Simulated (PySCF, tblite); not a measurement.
# C₂H₁₁FSeSi₃: geometry, infrared bands and NMR shifts

What infrared bands and NMR shifts should C₂H₁₁FSeSi₃ (`C[SiH2][C@H](F)[SiH2][Se][SiH3]`) show?

Computed with tblite 0.8.0 and PySCF 2.14.0, with density-fitted response routines of our own, on a single molecule in the gas phase. Atoms count from 0, in the outputs and in this text.

## (1) Starting geometry

18 atoms, charge 0, multiplicity 1; geometry from: force field or distance geometry start.

Bonds of the start (Å): C0–Si1 1.86, Si1–C2 1.89, C2–F3 1.37, C2–Si4 1.87, Si4–Se5 2.29, Se5–Si6 2.28, C0–H7 1.11, C0–H8 1.11, C0–H9 1.11, Si1–H10 1.47, Si1–H11 1.46, C2–H12 1.09, Si4–H13 1.46, Si4–H14 1.46, Si6–H15 1.46, Si6–H16 1.47, Si6–H17 1.48.

## (2) Geometry optimisation with GFN2-xTB

What the job is given:

```
{"job": {"kind": "relax", "xc": "GFN2-xTB", "basis": "xTB"}, "charge": 0, "multiplicity": 1}
C     -2.835700     0.339100    -0.156200
Si    -1.341800    -0.396300    -0.981300
C     -0.155100    -1.097100     0.314800
F     -0.821500    -2.042500     1.052900
Si     0.458700     0.257200     1.453700
Se     1.441900     1.953500     0.270200
Si     3.135700     0.586400    -0.420600
H     -3.322900    -0.415100     0.493300
H     -2.538200     1.209600     0.463000
H     -3.562500     0.673800    -0.931600
H     -1.767700    -1.492600    -1.862000
H     -0.656800     0.621800    -1.770600
H      0.691100    -1.564500    -0.193400
H     -0.664000     0.803000     2.213100
H      1.430300    -0.304600     2.389700
H      2.608100    -0.401500    -1.360700
H      4.174500     1.390400    -1.074800
H      3.717200    -0.114300     0.742100
```

On the command line:

```sh
$ OMP_NUM_THREADS=1 python probes_run.py task.json out
```

One launch serves the whole session: the jobs run in the order shown.

The log of the run:

```text
step      E/eV     max force
  0    -626.38245    1.134
  1    -626.45347    0.664
  2    -626.49086    0.378
  3    -626.50919    0.342
  4    -626.53113    0.307
  5    -626.54126    0.234
  6    -626.54768    0.188
  7    -626.55162    0.165
  8    -626.55607    0.197
  9    -626.56151    0.258
 10    -626.56678    0.204
 11    -626.57049    0.122
 12    -626.57303    0.147
 13    -626.57543    0.140
 14    -626.57830    0.157
 15    -626.58115    0.108
 16    -626.58345    0.100
 17    -626.58543    0.116
 18    -626.58748    0.101
 19    -626.58957    0.111
 20    -626.59163    0.128
 21    -626.59354    0.134
 22    -626.59536    0.124
 23    -626.59714    0.098
 24    -626.59864    0.092
 25    -626.59972    0.075
 26    -626.60053    0.067
 27    -626.60130    0.085
 28    -626.60214    0.090
 29    -626.60298    0.072
 30    -626.60366    0.069
 31    -626.60416    0.054
 32    -626.60460    0.062
 33    -626.60502    0.058
 34    -626.60547    0.061
 35    -626.60597    0.063
 36    -626.60653    0.061
 37    -626.60713    0.062
 38    -626.60765    0.056
 39    -626.60801    0.037
 40    -626.60828    0.044
 41    -626.60850    0.039
 42    -626.60869    0.033
 43    -626.60884    0.029
 44    -626.60896    0.031
 45    -626.60907    0.036
 46    -626.60918    0.029
 47    -626.60926    0.022
 48    -626.60931    0.017
 49    -626.60935    0.020
 50    -626.60940    0.021
 51    -626.60944    0.017
 52    -626.60948    0.016
 53    -626.60952    0.016
 54    -626.60955    0.025
 55    -626.60960    0.030
 56    -626.60965    0.021
 57    -626.60969    0.013
 58    -626.60971    0.012
 59    -626.60974    0.018
 60    -626.60977    0.023
 61    -626.60983    0.019
 62    -626.60988    0.016
 63    -626.60994    0.017
 64    -626.61000    0.027
 65    -626.61010    0.034
 66    -626.61023    0.036
 67    -626.61036    0.036
 68    -626.61046    0.024
 69    -626.61054    0.022
 70    -626.61064    0.025
 71    -626.61078    0.036
 72    -626.61097    0.045
 73    -626.61114    0.040
 74    -626.61126    0.026
 75    -626.61133    0.021
 76    -626.61139    0.019
 77    -626.61145    0.018
 78    -626.61152    0.021
 79    -626.61160    0.024
 80    -626.61169    0.026
 81    -626.61179    0.025
 82    -626.61188    0.019
 83    -626.61194    0.020
 84    -626.61200    0.017
 85    -626.61206    0.019
 86    -626.61215    0.021
 87    -626.61225    0.022
 88    -626.61234    0.026
 89    -626.61244    0.023
 90    -626.61255    0.025
 91    -626.61263    0.021
 92    -626.61268    0.021
 93    -626.61275    0.023
 94    -626.61282    0.029
 95    -626.61294    0.042
 96    -626.61308    0.037
 97    -626.61317    0.017
 98    -626.61322    0.016
 99    -626.61326    0.023
100    -626.61335    0.039
101    -626.61347    0.045
102    -626.61358    0.034
103    -626.61364    0.018
104    -626.61368    0.015
105    -626.61370    0.013
106    -626.61378    0.020
107    -626.61389    0.026
108    -626.61406    0.036
109    -626.61422    0.043
110    -626.61440    0.040
111    -626.61458    0.040
112    -626.61478    0.037
113    -626.61497    0.020
114    -626.61507    0.025
115    -626.61515    0.026
116    -626.61525    0.025
117    -626.61544    0.031
118    -626.61575    0.042
119    -626.61604    0.037
120    -626.61597    0.068
121    -626.61633    0.020
122    -626.61637    0.016
123    -626.61644    0.016
124    -626.61650    0.018
125    -626.61659    0.015
126    -626.61665    0.014
127    -626.61667    0.013
128    -626.61669    0.009
```

The steps of the relaxation: (not every step is listed)

```
step  energy from step 0 (eV)  largest force (eV/Å)
   0                   0.0000                1.1337
   1                  -0.0710                0.6642
   2                  -0.1084                0.3782
   3                  -0.1267                0.3424
   4                  -0.1487                0.3065
   5                  -0.1588                0.2340
   6                  -0.1652                0.1877
   7                  -0.1692                0.1655
   8                  -0.1736                0.1973
  19                  -0.2071                0.1106
  30                  -0.2212                0.0687
  41                  -0.2261                0.0394
  52                  -0.2270                0.0157
  63                  -0.2275                0.0173
  74                  -0.2288                0.0258
  85                  -0.2296                0.0192
  96                  -0.2306                0.0367
 107                  -0.2314                0.0262
 118                  -0.2333                0.0416
 123                  -0.2340                0.0157
 124                  -0.2341                0.0176
 125                  -0.2341                0.0153
 126                  -0.2342                0.0141
 127                  -0.2342                0.0130
 128                  -0.2342                0.0092
```

Close pairs (by a distance rule), those that changed most:

```
   bond  before (Å)  after (Å)  change (Å)
 C2–Si4       1.873      1.914      +0.041
 Si1–C2       1.892      1.931      +0.039
 C0–Si1       1.858      1.892      +0.034
  C0–H9       1.114      1.086      -0.028
  C2–F3       1.372      1.400      +0.028
  C0–H8       1.109      1.087      -0.022
  C0–H7       1.108      1.087      -0.021
Si6–H17       1.477      1.460      -0.017
```

The end geometry stands in the next job.

## (3) Harmonic vibrations with GFN2-xTB

What the job is given:

```
{"job": {"kind": "ir", "xc": "GFN2-xTB", "basis": "xTB"}, "charge": 0, "multiplicity": 1}
C     -2.722534     0.491222    -0.257710
Si    -1.353191    -0.566423    -1.023735
C     -0.175278    -1.151734     0.390549
F     -0.821461    -2.178081     1.090111
Si     0.389644     0.143225     1.681359
Se     1.471750     1.833616     0.575646
Si     3.105439     0.702972    -0.548163
H     -3.196313    -0.019937     0.576467
H     -2.325624     1.434187     0.109883
H     -3.493936     0.720801    -0.986454
H     -1.878397    -1.785383    -1.644111
H     -0.536582     0.193611    -1.975765
H      0.706594    -1.629221    -0.052950
H     -0.740145     0.787163     2.338441
H      1.315429    -0.456104     2.643027
H      2.511517     0.085261    -1.730784
H      4.088899     1.718195    -0.890144
H      3.645432    -0.317053     0.346050
```

The log of the run:

```text
mode    cm-1     km/mol
  1      13.0      1.42
  2      30.4      2.10
  3      54.1      2.42
  4      67.6      2.49
  5      76.1      0.38
  6     104.5      2.99
  7     128.0      0.63
  8     157.7      1.25
  9     196.8      2.54
 10     232.6      5.59
 11     295.4     11.44
 12     358.1     38.23
 13     378.1     23.62
 14     446.7     36.09
 15     459.1     53.89
 16     514.3     25.64
 17     523.8     32.37
 18     537.4      9.08
 19     570.4     15.29
 20     598.0      1.59
 21     662.4    522.81
 22     692.1    133.34
 23     745.2    407.07
 24     748.3     11.24
 25     756.3    138.75
 26     760.5    105.35
 27     770.0    379.78
 28     778.2    411.88
 29     816.5     18.23
 30     825.2    107.10
 31     840.6    243.44
 32     981.5     29.94
 33    1066.7     34.07
 34    1255.6      7.61
 35    1366.2     21.22
 36    1470.2      1.32
 37    1477.2      1.37
 38    2239.6    328.93
 39    2251.7    184.07
 40    2257.9    258.15
 41    2280.9    281.71
 42    2284.8    216.49
 43    2311.1    247.11
 44    2340.6    175.28
 45    2887.1     42.79
 46    3029.1     23.71
 47    3031.6     13.59
 48    3047.4     20.59
```

Which atoms move in the most intense modes:

```
cm⁻¹  km/mol                         atoms
 662   522.8  H13 39 %, H14 24 %, H11 13 %
 745   407.1  H16 35 %, H17 33 %, H15 16 %
 770   379.8            H15 25 %, H16 12 %
 778   411.9            H15 34 %, H17 33 %
2240   328.9                      H11 91 %
2258   258.1                      H10 90 %
2281   281.7                      H15 89 %
2311   247.1                      H13 94 %
```

## (4) Nuclear shieldings: PBE0/pcSseg-1

The job, as its differences from that of step 3:

```diff
@@ -1,2 +1,2 @@
-{"job": {"kind": "ir", "xc": "GFN2-xTB", "basis": "xTB"}, "charge": 0, "multiplicity": 1}
+{"job": {"kind": "nmr", "xc": "PBE0", "basis": "pcSseg-1"}, "charge": 0, "multiplicity": 1}
 C     -2.722534     0.491222    -0.257710
```

Method: GIAO PBE0/pcSseg-1 NMR shielding, non-relativistic, gas phase.

The log of the run:

```text
coarse grid: 69424 points
cycle   1  E = -3451.5243005359  dE = -7.745e-01  |g| = 8.231e-01  |ddm| = 3.893e+00
cycle   2  E = -3451.4967909755  dE =  2.751e-02  |g| = 7.643e-01  |ddm| = 9.265e-01
cycle   3  E = -3451.5817920915  dE = -8.500e-02  |g| = 2.231e-01  |ddm| = 6.360e-01
cycle   4  E = -3451.5891689015  dE = -7.377e-03  |g| = 4.270e-02  |ddm| = 1.402e-01
cycle   5  E = -3451.5894498745  dE = -2.810e-04  |g| = 1.217e-02  |ddm| = 3.707e-02
cycle   6  E = -3451.5894850417  dE = -3.517e-05  |g| = 1.565e-03  |ddm| = 1.126e-02
cycle   7  E = -3451.5894854895  dE = -4.477e-07  |g| = 4.607e-04  |ddm| = 2.207e-03
final grid: 141968 points
cycle   8  E = -3451.5894856641  dE = -8.337e-08  |g| = 5.644e-04  |ddm| = 2.804e-03
cycle   9  E = -3451.5894856106  dE =  5.344e-08  |g| = 7.123e-04  |ddm| = 1.709e-03
cycle  10  E = -3451.5894857670  dE = -1.564e-07  |g| = 6.147e-05  |ddm| = 9.568e-04
cycle  11  E = -3451.5894857677  dE = -6.485e-10  |g| = 8.906e-06  |ddm| = 6.012e-05
converged SCF energy = -3451.5894857677

GIAO shielding tensors (ppm)
atom      isotropic    diamagn.    paramagn.     s11        s22        s33       span
  0 C      196.445     253.779     -57.334    191.586    195.766    201.984     10.398
  1 Si     393.567     881.224    -487.658    354.398    396.885    429.417     75.019
  2 C      103.046     256.174    -153.128     48.078     75.504    185.556    137.478
  3 F      471.426     474.269      -2.843    431.454    471.058    511.767     80.313
  4 Si     386.167     880.558    -494.392    360.585    380.341    417.573     56.988
  5 Se    2433.653    3005.635    -571.981   2321.500   2417.064   2562.397    240.897
  6 Si     411.249     880.091    -468.842    377.341    400.546    455.859     78.518
  7 H       31.218      30.497       0.720     26.518     29.158     37.977     11.460
  8 H       31.220      32.566      -1.346     25.620     30.727     37.314     11.694
  9 H       31.495      28.314       3.181     26.603     27.567     40.317     13.714
 10 H       27.298      29.648      -2.350     23.412     25.390     33.091      9.680
 11 H       27.141      31.039      -3.899     23.310     27.302     30.810      7.500
 12 H       26.394      33.509      -7.116     23.395     24.806     30.980      7.585
 13 H       26.793      30.301      -3.508     23.431     25.131     31.817      8.386
 14 H       26.470      29.172      -2.702     21.850     24.799     32.761     10.911
 15 H       27.077      30.258      -3.182     22.081     26.118     33.030     10.949
 16 H       27.080      28.572      -1.492     22.513     24.448     34.280     11.767
 17 H       27.024      29.146      -2.122     23.043     24.762     33.265     10.222
```

Run time: 2.1 min. Hardware: 1 thread of Intel Xeon at 2.70GHz, shared host; peak memory 1.1 GiB.

Shifts follow as δ = σ(reference) − σ, with reference shieldings (ppm) from runs at the same level and on the same kind of geometry: 1H TMS 31.72, 13C TMS 186.9, 29Si TMS 349.2, 19F CFCl3 170.9, 77Se Me2Se 1758. The references are single molecules in the gas phase, so shifts against H2O, NH3, PH3, H3PO4 or CFCl3 are not on the usual liquid scales and can be off by tens of ppm. Atoms listed in one row are averaged.

```
        atoms                                 environment  σ (ppm)  δ (ppm)
           C2                 sp3 CH bonded to F and 2 Si    103.0     83.9
           C0                  methyl carbon bonded to Si    196.4     -9.5
          H12  hydrogen on an sp3 CH bonded to F and 2 Si    26.39     5.32
          H14       hydrogen on a silicon bonded to C, Se    26.47     5.25
          H13       hydrogen on a silicon bonded to C, Se    26.79     4.92
H15, H16, H17          hydrogen on a silicon bonded to Se    27.06     4.66
          H11         hydrogen on a silicon bonded to 2 C    27.14     4.58
          H10         hydrogen on a silicon bonded to 2 C    27.30     4.42
   H7, H8, H9    hydrogen on a methyl carbon bonded to Si    31.31     0.41
          Si4                silicon bonded to C, Se, 2 H    386.2    -37.0
          Si1                  silicon bonded to 2 C, 2 H    393.6    -44.4
          Si6                   silicon bonded to Se, 3 H    411.2    -62.1
           F3                   fluorine on an sp3 carbon    471.4   -300.5
          Se5                     selenium bonded to 2 Si     2434     -675
```

The run also stored atomic charges by several schemes (e):

```
atoms  Mulliken    IAO  Hirshfeld  ESP fit
   C0     -0.64  -0.72      -0.21    -0.60
  Si1      0.65   0.76       0.33     0.56
   C2     -0.37  -0.36      -0.12    -0.01
   F3     -0.34  -0.33      -0.13    -0.24
  Si4      0.62   0.63       0.29     0.30
  Se5     -0.62  -0.35      -0.13    -0.31
  Si6      0.48   0.49       0.28     0.29
```

Mayer bond orders: C0–Si1 0.96, Si1–C2 0.84, C2–F3 0.78, C2–Si4 0.87, Si4–Se5 0.91, Se5–Si6 0.93.

The fields below are evaluated on a grid from the run's orbitals.

Frontier orbitals at PBE0/pcSseg-1, with the share of their density that lies nearest to each atom:

```
orbital  energy (eV)                                                       lies on
   HOMO        -7.01                                                      Se5 76 %
   LUMO        -0.46  Se5 19 %; Si4, Si6 about 13 % each; H13, H16 about 10 % each
```

ELF in a plane through or near 4 of the atoms.

Ten even steps from ' ' (0.00) to '@' (1.00):
```
                                                        
                                                        
                    ==++::                              
                  **@@@@%%::                            
                --@@@@@@@@**..                          
                ..%%@@@@@@**..                          
                  ..%%@@==..::..                        
        ::%%@@##    ..::--++%%==      ::##==            
        **@@@@@@==    ..**@@@@**..    ==%%##            
        **@@@@@@%%::    ::++##%%**::::--**++            
        --%%@@%%++::      ..##%%....**--..              
        ..::--::==##--      ==..**##--==                
          ..::**@@@@%%..  ..**::**==--::                
            --@@@@@@@@::  ##@@@@++::--..                
            ..%%@@@@@@..  ##@@@@**::..                  
              ::%%%%--    --%%##::                      
                                                        
                                                        
                                                        
                                                        
```
The map spans 13.7 Å across and 10.4 Å up, centred on the molecule. Atoms in the plane (x, y in Å): Si1 (1.4, -1.0), H14 (-1.3, 2.6), H15 (-2.5, -1.8), H17 (-3.6, 0.3).

On the surface of density 0.002 e/bohr³ the electrostatic potential runs from -0.96 V near F3 to 1.24 V near H17.

## (5) Results

| quantity | value |
| --- | --- |
| strongest single infrared mode (GFN2-xTB) | 662 cm⁻¹, 523 km/mol |
| zero-point energy (GFN2-xTB) | 71.1 kcal/mol |
| 13C shifts against TMS (PBE0/pcSseg-1) | 83.9, -9.5 ppm |
| 1H shifts against TMS (PBE0/pcSseg-1, means over atoms taken as alike) | 5.32, 5.25, 4.92, 4.66, 4.58, 4.42, 0.41 ppm |
| 29Si shifts against TMS (PBE0/pcSseg-1) | -37.0, -44.4, -62.1 ppm |
| 19F shifts against CFCl3 (PBE0/pcSseg-1) | -300.5 ppm |
| 77Se shifts against Me2Se (PBE0/pcSseg-1) | -675 ppm |
| surface potential, least and greatest | -0.96 V and 1.24 V |

The optimisation took 128 steps and gained 0.234 eV; among the close pairs (by a distance rule), C2–Si4 changed most, from 1.873 to 1.914 Å. No mode is imaginary among the 48: a minimum at this level. The strongest single mode, at 662 cm⁻¹, is carried by H13, H14, H11. GFN2-xTB is a fitted tight-binding method: band positions and strengths are rough. Its intensities can rank the bands wrongly. The most deshielded carbon is C2 (sp3 CH bonded to F and 2 Si), at 83.9 ppm: pulled downfield by the heteroatom. The most deshielded hydrogen is H12 (hydrogen on an sp3 CH bonded to F and 2 Si), at 5.32 ppm: its carbon carries F, which withdraws density. At PBE0/pcSseg-1: Shielding is most anisotropic at Se5 (span 241 ppm, paramagnetic term -572 ppm). By nearest atom (PBE0/pcSseg-1), the HOMO sits on Se5 76 % and the LUMO on Se5 19 %; Si4, Si6 about 13 % each. Spin-orbit coupling is left out, which matters for shieldings and couplings at and beside the heavy atoms.
